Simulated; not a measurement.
# NaSb2: one candidate of a structure search, part 3 of 3

Aim: relax a trial structure of NaSb2 and see where it ends.

DFT PBE+D3(BJ), scalar-relativistic, plane waves, PAW. Earlier steps stand in the parts before.

## (4) Relaxation on the finer mesh

The end of the coarse run is made exact in the group found at a tolerance of 0.06 Å and reduced to its primitive cell.

File input.yaml:

```yaml
crystal:
  lattice:
    - [4.0558226462, 0.0, 0.0]
    - [-2.0279113231, 3.5124454448, 0.0]
    - [0.0, 0.0, 6.2623789024]
  atoms:
    - { symbol: Na, position: [0.0, 0.0, 0.5] }
    - { symbol: Sb, position: [0.3333333333, 0.6666666667, 0.8625925203] }
    - { symbol: Sb, position: [0.6666666667, 0.3333333333, 0.1374074797] }
basis:
  ecutwfc: 420
kpoints:
  mp_grid: { grid: [15, 15, 8] }
hamiltonian:
  xc: pbe
  dispersion: d3bj
scf:
  occupations: { method: gaussian, width: 0.1 }
output:
  forces: true
  stress: true
  eigenvalues: true
relax:
  adjacent_minimum: "off"
  f_tol: 0.01
  max_steps: 80
  cell: { stress_tol: 0.05 }
```

Launch:

```bash
> dft run input.yaml --threads 1 --pin off --max-ram 2048MiB --backend cpu --events-out ev --progress --plain --runs-dir out
```

The program printed, shortened:

```text
Warning: RAYON_NUM_THREADS=1 ignored (pool sized by the plan → 1); use --threads N
[...]
Pseudopotentials: kind: paw
Pseudopotential: Na, paw, valence charge 9, recommended cutoff 420 eV (normal), Na.paw
Pseudopotential: Sb, paw, valence charge 15, recommended cutoff 420 eV (normal), Sb.paw
Functional definition: PBE
[...]
Crystal: 3 atoms, lattice volume = 89.213 Å³
[...]
  cell:  # Å, volume = 89.2290 Å³
    - [4.054107719886884, 0.0, 0.0]
    - [-2.027053859943442, 3.5109602751006483, 3.229729604277426e-33]
    - [0.0, 5.7583216172291305e-33, 6.268803103364954]
  atoms:
    - { symbol: Na, position: [8.552847072295026e-50, 1.7105694144590052e-49, 0.49999999999999994] }
    - { symbol: Sb, position: [0.3333333333333333, 0.6666666666666666, 0.861752536819691] }
    - { symbol: Sb, position: [0.6666666666666666, 0.3333333333333333, 0.13824746318030892] }
```

It took 94 s on 1 thread of Arm Neoverse V2, shared host; peak memory 0.59 GiB.

The steps of the relaxation:

| step | energy from step 1 (eV/cell) | largest force component (eV/Å) | pressure (GPa) | volume (Å³) |
| --- | --- | --- | --- | --- |
| 1 | 0.0000 | 0.0807 | 0.14 | 89.21 |
| 2 | 0.0009 | 0.1333 | -0.32 | 89.44 |
| 3 | -0.0005 | 0.0005 | -0.02 | 89.23 |
| 4 | -0.0005 | 0.0005 | -0.02 | 89.23 |

Step 1 is the start. Step 4 repeats the geometry before it on a plane-wave basis chosen anew for that cell, so its energy need not be comparable with the rows above. Step 2 was tried and not accepted.

|  | before | after | change |
| --- | --- | --- | --- |
| a (Å) | 4.056 | 4.054 | 0.0 % |
| b (Å) | 4.056 | 4.054 | 0.0 % |
| c (Å) | 6.262 | 6.269 | +0.1 % |
| volume (Å³/atom) | 29.74 | 29.74 | 0.0 % |
| shortest distance (Å) | 2.906 | 2.913 | +0.2 % |
| space group (0.01 Å) | P-3m1 | P-3m1 | same |

The run keeps the 12 symmetry operations of the start, so it could not have lowered the symmetry.

## (5) Outcome

The summary covers parts 1 to 3. Changes of volume or cell count from the first structure of part 1.

| quantity | value |
| --- | --- |
| symmetry at the end (tolerance 0.05 Å) | space group P-3m1 (No. 164) |
| conventional cell | a = 4.054 Å, b = 4.054 Å, c = 6.269 Å, α = 90.00°, β = 90.00°, γ = 120.00° |
| volume | 29.74 Å³/atom |
| energy over the elements | -0.07 eV/atom |
| gap on the mesh | none (metal) |

The space group P-3m1 (No. 164) is kept, and the volume per atom grows by 26.1 % from the first guess. It lies below the elements, which doesn't yet make it stable: competing phases were not computed in this session. No finished test with a distortion of lower symmetry is shown, so the end may be a saddle point. The runs treat Sb without spin-orbit coupling.
